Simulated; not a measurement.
# Mo3Pt: one candidate of a structure search, part 2 of 2

Aim: relax a trial structure of Mo3Pt and see where it ends.

DFT PBE, scalar-relativistic, plane waves, PAW. Earlier steps stand in the parts before.

## (5) Changed: xc_grid 2, pseudopotentials.kind nc, occupations.method methfessel_paxton, occupations.width 0.05

File input.yaml:

```yaml
crystal:
  lattice:
    - [-2.61237684, 2.61237684, 2.61237684]
    - [2.61237684, -2.61237684, 2.61237684]
    - [2.61237684, 2.61237684, -2.61237684]
  atoms:
    - { symbol: Mo, position: [0.0, 0.5, 0.5] }
    - { symbol: Mo, position: [0.5, 0.0, 0.5] }
    - { symbol: Mo, position: [0.5, 0.5, 0.0] }
    - { symbol: Pt, position: [0.0, 0.0, 0.0] }
basis:
  ecutwfc: 420
  xc_grid: 2
kpoints:
  mp_grid: { grid: [12, 12, 12] }
hamiltonian:
  xc: pbe
  pseudopotentials: { kind: nc }
scf:
  occupations: { method: methfessel_paxton, width: 0.05 }
output:
  forces: true
  eigenvalues: true
  stress: true
relax:
  adjacent_minimum: "off"
  f_tol: 0.01
  max_steps: 80
  cell: { stress_tol: 0.05 }
```

On the command line:

```
$ dft run input.yaml --threads 1 --pin off --max-ram 2560MiB --backend cpu --events-out ev --progress --plain --runs-dir out
```

The log of the run, cut to the lines that bear on the results:

```text
Warning: basis.ecutwfc = 420 eV is below the records' recommended 1142.878222 eV, and the density's cutoff is lower with it unless basis.ecutrho_ratio is high enough to keep the records' density cutoff: compare with a run at a higher cutoff
Warning: RAYON_NUM_THREADS=1 ignored (pool sized by the plan → 1); use --threads N
[...]
Pseudopotentials: kind: nc
Pseudopotential: Mo, nc, valence charge 14, recommended cutoff 1088.45545 eV (normal), Mo.nc.paw
Pseudopotential: Pt, nc, valence charge 18, recommended cutoff 1142.878222 eV (normal), Pt.nc.paw
Functional definition: PBE
[...]
Crystal: 4 atoms, lattice volume = 71.313 Å³
Basis set: ecut = 420 eV, 1433 PW (Γ), exchange–correlation on 64×64×64 points (8 copies of the dense FFT grid, shifted against one another)
Bands: 36, of which v1, the nominal top of the filled ones, is band 30 counted from 1 (29 counted from 0)
Symmetry: 48 space group operations
Space group: Im-3m (ITA 229), of the structure as read, at distance tolerance 4.1e-5 Å
k-points: 72 of 1728
[...]
  atom   2  Mo     0.00000000    -0.00000000    -0.00000000
  atom   3  Mo     0.00000000    -0.00000000     0.00000000
  atom   4  Pt    -0.00000000     0.00000000    -0.00000000
[...]
--- Stress (GPa, compression-positive) ---
        0.018942       0.000000      -0.000000
       -0.000000       0.018942      -0.000000
       -0.000000      -0.000000       0.018942
  P = ⅓ Tr σ = 0.0189 GPa (0.189 kbar)
--- Band table (eV; the first three rows and the last of 72) ---
[...]
--- Relaxed structure (5 steps of the walk, 4 accepted, 3 SCFs on fresh bases) ---
  F+E_penalty+E_count = -9251.69206520 eV   max|allowed force component| = 3.262e-29 eV/Å   (the final SCF, on the basis selected at the relaxed cell)
  cell:  # Å, volume = 71.4238 Å³
    - [-2.6137312792761658, 2.6137312792761658, 2.6137312792761658]
    - [2.6137312792761658, -2.6137312792761658, 2.6137312792761658]
    - [2.6137312792761658, 2.6137312792761658, -2.6137312792761658]
  atoms:
    - { symbol: Mo, position: [5.947394748473338e-35, 0.5, 0.5] }
    - { symbol: Mo, position: [0.5, 8.123270875968873e-35, 0.5] }
    - { symbol: Mo, position: [0.5, 0.5, -6.04410035418982e-35] }
    - { symbol: Pt, position: [2.1128028797921785e-47, -1.7780720433821278e-45, -1.8271379614996156e-45] }
```

Wall time 2.3 min (1 thread of Intel Xeon at 2.50GHz (Skylake/Cascade Lake), shared host); peak memory 0.38 GiB.

| run | ending | energy change | pressure (GPa) | gap (eV) | force (eV/Å) | cycles | time |
| --- | --- | --- | --- | --- | --- | --- | --- |
| step 4 | converged | - | 0.0 | 0.00 | 0.00 | - | 85 s |
| variant | converged | not comparable | 0.0 | 0.00 | 0.00 | 42 | 2.3 min |

A change of potentials puts the total energy on another scale; the final volume goes from 71.01 to 71.42 Å³. The smearing changed too. The cutoff is far under what these potentials recommend, so these values carry a basis error that can be large. Cost: 2.3 min against 85 s.

## (6) What came out

The summary covers parts 1 to 2.

```
                              quantity                                                                      value
symmetry at the end (tolerance 0.05 Å)                                                space group Im-3m (No. 229)
                     conventional cell  a = 5.217 Å, b = 5.217 Å, c = 5.217 Å, α = 90.00°, β = 90.00°, γ = 90.00°
                                volume                                                              17.75 Å³/atom
              energy over the elements                                                              +0.92 eV/atom
                       gap on the mesh                                                               none (metal)
```

**Reading.** The space group Im-3m (No. 229) is kept, at nearly the size of the first guess. The formation energy is positive, so the separate elements lie lower. No finished test with a distortion of lower symmetry is shown, so the end may be a saddle point. The runs treat Pt without spin-orbit coupling. Other magnetic orders were not searched.
